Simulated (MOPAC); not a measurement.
# SiI2F2 (SMILES F[Si](F)(I)I): PM7

Aim: the vertical ionisation energy of SiI2F2 at PM7, from 2 runs. 

Program for the calculation: MOPAC 23.2.5.

1 further run of the same task is left out (set aside as unsound or not needed).

## 1. The system as given

SiI2F2 has 5 atoms, charge 0, and is taken as a singlet. SMILES: `F[Si](F)(I)I`. The shape was relaxed beforehand at PM7.

Bond lengths: F1–Si2 1.567 Å, Si2–F3 1.566 Å, Si2–I4 2.381 Å, Si2–I5 2.382 Å. Angles: F1–Si2–F3 105.2°, F1–Si2–I4 109.2°, F1–Si2–I5 109.1°, F3–Si2–I4 109.2°, F3–Si2–I5 109.2°, I4–Si2–I5 114.5°.

## 2. The harmonic vibrations at PM7

Contents of job.mop:

```
THERMO(200,600,200) FORCE PM7 AUX(PRECISION=6) THREADS=1
F2I2Si charge 0

F      1.295947 1    -1.048749 1     0.026787 1
Si     0.065157 1    -0.081779 1     0.090698 1
F     -0.447122 1    -0.166788 1     1.568613 1
I     -1.635006 1    -0.880881 1    -1.372930 1
I      0.793702 1     2.140606 1    -0.359095 1
```

The run is started by

```sh
mopac job.mop
```

job.out:

```text
MOPAC v23.2.5
PM7 CALCULATION RESULTS
[...]
           Empirical Formula: F2 Si I2  =     5 atoms
      MOLECULAR POINT GROUP   :   C2v
[...]
 DIPOLE           X         Y         Z       TOTAL
 POINT-CHG.     1.792    -2.343    -0.001     2.949
 HYBRID        -1.136     1.487     0.000     1.871
 SUM            0.655    -0.856    -0.000     1.078
          GRADIENT NORM =   0.07802
[...]
          ZERO POINT ENERGY       4.973 KCAL/MOL
[...]
 FREQUENCY            90.88         Si2 -- I 4         +30.2% (192.8%)      7.9%
[...]
 FREQUENCY           169.37         F 1 -- Si2         +49.8% ( 74.3%)      0.0%
[...]
 FREQUENCY           331.18         Si2 -- I 4         +29.9% (120.7%)     55.7%
[...]
 FREQUENCY           449.10         Si2 -- I 4         +26.0% ( 94.0%)     78.6%
[...]
 FREQUENCY           869.07         F 1 -- Si2         +39.6% ( 75.4%)     78.9%
[...]
 FREQUENCY           933.38         F 1 -- Si2         +37.1% ( 78.2%)     87.2%
[...]
   TEMP. (K)   PARTITION FUNCTION   H.O.F.    ENTHALPY  HEAT CAPACITY ENTROPY
                                   KCAL/MOL   CAL/MOLE    CAL/K/MOL  CAL/K/MOL
 298.00  VIB.     0.2798D+02                  2348.3118    13.2759    14.5005
         ROT.     0.6890D+06                   888.2803     2.9808    29.6948
         INT.     0.1928D+08                  3236.5921    16.2567    44.1952
         TRA.     0.5531D+28                  1480.4672     4.9680    43.1819
         TOT.                     -192.529    4717.0593    21.2247    87.3771
 200.00  VIB.     0.7138D+01                  1148.5214    11.0165     9.6482
         ROT.     0.3788D+06                   596.1613     2.9808    28.5061
[...]
           FORCE CONSTANT IN CARTESIAN COORDINATES (Millidynes/A)
    ATOM   CHEMICAL       X               Y               Z
   NUMBER   SYMBOL  FORCE CONSTANT  FORCE CONSTANT  FORCE CONSTANT
      1       F        5.623615        0.318109        0.374618
      2      Si        6.214866        5.822869        2.978475
      3       F        0.670079        5.271645        0.374618
      4       I        0.392939        0.567822        1.801999
      5       I        0.391800        0.568962        1.801997
[...]
 * JOB ENDED NORMALLY *
[...]
```

It took 0.14 s on 1 thread of Arm Neoverse V1, shared host.

## 3. The doublet cation: the energy at PM7

Contents of f2i2si.mop:

```
PM7 DOUBLET 1SCF DISP CHARGE=1 AUX(PRECISION=9) THREADS=1
energy of F2I2Si

F      1.295947 1    -1.048749 1     0.026787 1
Si     0.065157 1    -0.081779 1     0.090698 1
F     -0.447122 1    -0.166788 1     1.568613 1
I     -1.635006 1    -0.880881 1    -1.372930 1
I      0.793702 1     2.140606 1    -0.359095 1
```

The run is started by

```sh
mopac f2i2si.mop
```

f2i2si.out:

```text
MOPAC v23.2.5
PM7 CALCULATION RESULTS
[...]
           Empirical Formula: F2 Si I2  =     5 atoms
      MOLECULAR POINT GROUP   :   C2v
[...]
     SCF FIELD WAS ACHIEVED
[...]
                              SUM =         28.12858 KCAL/MOL = FINAL HEAT OF FORMATION
          TOTAL ENERGY            =      -1475.38518 EV
          ELECTRONIC ENERGY       =      -3380.28778 EV
          CORE-CORE REPULSION     =       1904.90260 EV
          COSMO AREA              =        146.26 SQUARE ANGSTROMS
          COSMO VOLUME            =        144.23 CUBIC ANGSTROMS
          IONIZATION POTENTIAL    =         13.745577 EV
          ALPHA SOMO LUMO (EV)    =        -14.165 -5.580
          BETA  SOMO LUMO (EV)    =        -13.746 -9.433
          NO. OF ALPHA ELECTRONS  =         16
          NO. OF BETA  ELECTRONS  =         15
          MOLECULAR WEIGHT        =        319.8913         POINT GROUP:  C2v
[...]
                             CARTESIAN COORDINATES
   1    F        1.295947000    -1.048749000     0.026787000
   2   Si        0.065157000    -0.081779000     0.090698000
   3    F       -0.447122000    -0.166788000     1.568613000
   4    I       -1.635006000    -0.880881000    -1.372930000
   5    I        0.793702000     2.140606000    -0.359095000
           Empirical Formula: F2 Si I2  =     5 atoms
      MOLECULAR POINT GROUP   :   C2v
[...]
              NET ATOMIC CHARGES AND DIPOLE CONTRIBUTIONS
  ATOM NO.   TYPE          CHARGE      No. of ELECS.   s-Pop       p-Pop       d-Pop
    1          F          -0.241326        7.2413     1.92243     5.31889
    2         Si           0.329126        3.6709     0.73286     2.51061     0.42740
    3          F          -0.241297        7.2413     1.92243     5.31887
    4          I           0.576457        6.4235     1.83880     4.57980     0.00495
    5          I           0.577040        6.4230     1.83885     4.57917     0.00495
 DIPOLE           X         Y         Z       TOTAL
 POINT-CHG.    -1.875     2.754    -3.695     4.976
 HYBRID         0.859    -1.258     1.692     2.277
 SUM           -1.015     1.496    -2.004     2.699
[...]
                    (S**2)  =    0.761973
[...]
 * JOB ENDED NORMALLY *
[...]
```

Wall time 0.04 s (1 thread of Arm Neoverse V1, shared host).

## 4. What came out

At PM7:

```
                                          quantity            value
                     run 2, PM7: heat of formation  -192.5 kcal/mol
            run 2, PM7: lowest harmonic wavenumber          91 cm⁻¹
           run 2, PM7: highest harmonic wavenumber         933 cm⁻¹
                     run 2, PM7: zero-point energy      20.8 kJ/mol
                      doublet cation: total energy     -54.21941 Eh
        doublet cation: HOMO energy (over α and β)        -13.75 eV
        doublet cation: LUMO energy (over α and β)         -9.43 eV
                 doublet cation: dispersion energy     -1.40 kJ/mol
                 doublet cation: heat of formation    28.1 kcal/mol
                              doublet cation: ⟨S²⟩            0.762
vertical ionisation energy (to the doublet cation)         9.569 eV
```

The vertical ionisation energy comes to 9.57 eV (923 kJ/mol). All 9 modes (run 2, PM7) are real, so the shape is a minimum at this level.
